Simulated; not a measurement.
# Cd2Se: from a guess to a relaxed structure

Aim: relax a trial structure of Cd2Se and see where it ends.

Method: DFT PBE, scalar-relativistic, plane waves, PAW.

## (1) The structure to begin with

The structure is cubic, space group Fm-3m (No. 225). The conventional cell has a = 6.977 Å, b = 6.977 Å, c = 6.977 Å, α = 90.00°, β = 90.00°, γ = 90.00°. Cd (site symmetry -43m) has 4 Se at 3.02 Å as nearest neighbours. Around Se (site symmetry m-3m) lie 8 Cd at 3.02 Å.

Coordinates:

```
CELL_PARAMETERS angstrom
0.00000 3.48859 3.48859
3.48859 0.00000 3.48859
3.48859 3.48859 0.00000
ATOMIC_POSITIONS crystal
Cd 0.25000 0.25000 0.25000
Cd 0.75000 0.75000 0.75000
Se 0.00000 0.00000 0.00000
```

The cell is invented: species swapped into a database cell of Al2Pd (Fm-3m, No. 225), with Cd on the Al sites and Se on the Pd sites. The dimensions are guesses.

## (2) A first look at the guess

input.yaml reads:

```yaml
crystal:
  lattice:
    - [0.0, 3.48858947, 3.48858947]
    - [3.48858947, 0.0, 3.48858947]
    - [3.48858947, 3.48858947, 0.0]
  atoms:
    - { symbol: Cd, position: [0.25, 0.25, 0.25] }
    - { symbol: Cd, position: [0.75, 0.75, 0.75] }
    - { symbol: Se, position: [0.0, 0.0, 0.0] }
basis:
  ecutwfc: 420
kpoints:
  mp_grid: { grid: [4, 4, 4] }
hamiltonian:
  xc: pbe
scf:
  occupations: { method: gaussian, width: 0.1 }
  lower_state_search: "off"
output:
  forces: true
  stress: true
  eigenvalues: true
```

Command:

```console
> dft run input.yaml --threads 1 --pin off --max-ram 2560MiB --backend cpu --events-out ev --progress --plain --runs-dir out
```

Standard output:

```text
Warning: RAYON_NUM_THREADS=1 ignored (pool sized by the plan → 1); use --threads N
Engine: dft, aarch64-unknown-linux-gnu
Pseudopotentials: kind: paw
Pseudopotential: Cd, paw, valence charge 20, recommended cutoff 420 eV (normal), Cd.paw
Pseudopotential: Se, paw, valence charge 16, recommended cutoff 420 eV (normal), Se.paw
Functional definition: PBE
  parameter kappa = 0.804
  parameter beta = 0.06672455060314922
  exchange = pbe_x(kappa = kappa, mu = beta*pi^2/3)
  correlation = pbe_c(beta = beta)
Crystal: 3 atoms, lattice volume = 84.914 Å³
Basis set: ecut = 420 eV, 1639 PW (Γ), exchange–correlation on 72×72×72 points (8 copies of the dense FFT grid, shifted against one another)
Bands: 34, of which v1, the nominal top of the filled ones, is band 28 counted from 1 (27 counted from 0)
Symmetry: 48 space group operations
Space group: Fm-3m (ITA 225), of the structure as read, at distance tolerance 4.4e-5 Å
k-points: 8 of 64
Non-local potential: Cd, projectors of the file, l = 0: 3, l = 1: 2, l = 2: 2, l = 3: 1
Non-local potential: Se, projectors of the file, l = 0: 2, l = 1: 2, l = 2: 3, l = 3: 1
PAW form: soft (Blöchl's): semilocal exchange-correlation on the pseudo side does not see the compensation charge
PAW one-centre angular grid: Cd, 590 points (default); XC on 64 Gauss nodes
PAW one-centre angular grid: Se, 590 points (default); XC on 64 Gauss nodes
Initial density: superposition of atomic densities (neutral atoms: chi_scale 0, normalization atom), corrected by the library's trained network
Initial wavefunctions: pseudopotential atomic-orbital guess
Functional: x = pbe(κ = 0.804, μ = 0.2195149727645171), c = pbe(β = 0.06672455060314922)
SCF iter   1: F=—  HF=-21978.251985 eV  |F-HF|=—  |Δ(HF+E_count)|=         —  Δρ=1.07e-3  dr2=1.15e-3  ethr=1.77e-3  ⟨swp⟩=6.0  Hψ=1005  notcnv=0  defer=1
preconditioner: auto → none  [insulator: Δε(μ)=0.510 eV  Ē_g=11.448 eV  σ=0.100 eV  W_gap=1.00  n_scr=14 (ndim 8)  ℏωp=22.1 eV  f_vac=0.116  D(μ)=0.00/eV (n_scr^D=0)  ε∞_Penn≈4.7]
SCF iter   2: F=—  HF=-21978.253576 eV  |F-HF|=—  |Δ(HF+E_count)|=   1.59e-3  Δρ=5.49e-4  dr2=3.04e-4  ethr=2.06e-6  ⟨swp⟩=2.0  Hψ=470  notcnv=0  defer=1
SCF iter   3: F=—  HF=-21978.254084 eV  |F-HF|=—  |Δ(HF+E_count)|=   5.08e-4  Δρ=2.39e-4  dr2=1.10e-4  ethr=5.42e-7  ⟨swp⟩=2.0  Hψ=379  notcnv=0
automatic band count: iteration 3 solves 33 bands in place of 34: the levels show a gap, and the empty bands left out lie too high to hold charge; the band table lists the bands solved (type scf.n_extra_bands for more)
SCF iter   4: F=—  HF=-21978.254054 eV  |F-HF|=—  |Δ(HF+E_count)|=   3.05e-5  Δρ=4.04e-5  dr2=1.29e-6  ethr=1.97e-7  ⟨swp⟩=2.0  Hψ=378  notcnv=0
SCF iter   5: F=—  HF=-21978.254065 eV  |F-HF|=—  |Δ(HF+E_count)|=   1.10e-5  Δρ=1.99e-5  dr2=3.97e-7  ethr=2.30e-9  ⟨swp⟩=2.0  Hψ=419  notcnv=0
SCF iter   6: F=—  HF=-21978.254066 eV  |F-HF|=—  |Δ(HF+E_count)|=   6.51e-7  Δρ=9.98e-6  dr2=1.34e-7  ethr=7.09e-10  ⟨swp⟩=2.1  Hψ=380  notcnv=0
SCF iter   7: F=-21978.254066 eV  HF=-21978.254066 eV  |F-HF|=2.29e-8  |Δ(HF+E_count)|=   2.76e-8  Δρ=4.21e-6  dr2=3.03e-8  ethr=1.79e-10  ⟨swp⟩=6.0  Hψ=892  notcnv=0
SCF 1 converged in 7 iterations: F = -21978.254066 eV  dr2 = 3.03e-8
SCF converged after 7 iterations
Free energy (F): -21978.254066 eV
Harris-Foulkes:  -21978.254066 eV  (|F-HF|=2.29e-8)
Internal energy: -21978.254059 eV  (E = F + TS)
E sigma→0 (E₀):  -21978.254062 eV
Entropy (-TS):   -0.000007 eV (-0.002 meV/atom)
Fermi energy:    9.139273 eV
--- Per-component energies (eV) ---
  E_band       = -1363.099361
  E_kinetic    = 1125.849188
  E_local      = -9613.607459  (includes V_loc(G=0)·N_el)
  E_nonlocal   = -529.294545
  E_hartree    = 4528.019372
  E_xc         = -456.087878
  E_vxc        = -539.149522  (∫ρ·V_xc dr)
  E_paw        = -10078.181992  (= ΣΔE_a)
  E_vpaw       = -862.935950  (= ΣTr[D̂ρ^β])
  E_aug_tail   = -0.000565  (compensation charges beyond the density's cutoff)
  E_ewald      = -6954.950180
  E_smearing   = -0.000007  (= −TS)
  E_closure    = -0.000000  (closes the sum)
  Σ components = -21978.254066   (vs F -21978.254066, Δ=0.00e0)
--- Forces (eV/Å), atoms counted from 1 ---
  atom   1  Cd    -0.00000000     0.00000000     0.00000000
  atom   2  Cd    -0.00000000     0.00000000    -0.00000000
  atom   3  Se    -0.00000000     0.00000000     0.00000000
  max |Σ_I F_I| component: 1.85e-16 eV/Å
--- Stress (GPa, compression-positive) ---
       -1.237598       0.000000      -0.000000
        0.000000      -1.237598       0.000000
       -0.000000      -0.000000      -1.237598
  P = ⅓ Tr σ = -1.2376 GPa (-12.376 kbar)
--- Band table (eV; the first three rows and the last of 8) ---
  k-point 0: bands = ["-93.4005", "-93.4001", "-54.4616", "-54.4616", "-54.4616", "-54.4582", "-54.4582", "-54.4582", "-39.0403", "-39.0403", "-39.0403", "-39.0399", "-39.0399", "-4.2848", "0.3749", "0.3749", "0.3749", "0.3919", "0.3919", "0.8638", "0.8638", "0.8638", "1.0427", "1.0427", "5.6855", "7.0248", "7.0248", "7.0248", "11.2421", "11.2421", "11.2421", "11.2896", "15.8888"]
  k-point 1: bands = ["-93.4004", "-93.4001", "-54.4611", "-54.4611", "-54.4611", "-54.4587", "-54.4587", "-54.4587", "-39.0403", "-39.0403", "-39.0403", "-39.0399", "-39.0399", "-4.1972", "0.4325", "0.4325", "0.4969", "0.4969", "0.5507", "0.8136", "0.8151", "0.8151", "0.9373", "0.9373", "4.5322", "6.7588", "6.7588", "7.3972", "10.1168", "11.8302", "11.8302", "13.6717", "14.7662"]
  k-point 2: bands = ["-93.4003", "-93.4003", "-54.4600", "-54.4599", "-54.4599", "-54.4599", "-54.4599", "-54.4599", "-39.0403", "-39.0403", "-39.0403", "-39.0399", "-39.0399", "-4.1081", "0.5613", "0.5613", "0.6910", "0.6910", "0.7076", "0.7177", "0.7177", "0.7201", "0.7201", "0.8915", "3.5943", "6.5467", "6.5467", "7.0274", "11.5800", "12.0229", "12.0229", "13.4729", "15.6514"]
  k-point 7: bands = ["-93.4003", "-93.4003", "-54.4620", "-54.4620", "-54.4599", "-54.4599", "-54.4579", "-54.4578", "-39.0403", "-39.0403", "-39.0403", "-39.0399", "-39.0399", "-4.0538", "0.5217", "0.5217", "0.5504", "0.6843", "0.6843", "0.7955", "0.8161", "0.8241", "0.8241", "0.8793", "4.4958", "4.4958", "5.4493", "10.2355", "10.2355", "11.1459", "11.3750", "14.9084", "14.9084"]
```

It took 1.5 s on 1 thread of Arm Neoverse V2, shared host; peak memory 0.32 GiB.

From the probe: pressure -1.2 GPa, largest force 0.00 eV/Å, gap on this mesh none (metal). The coarse relaxation is skipped.

[end of part 1 of 2]
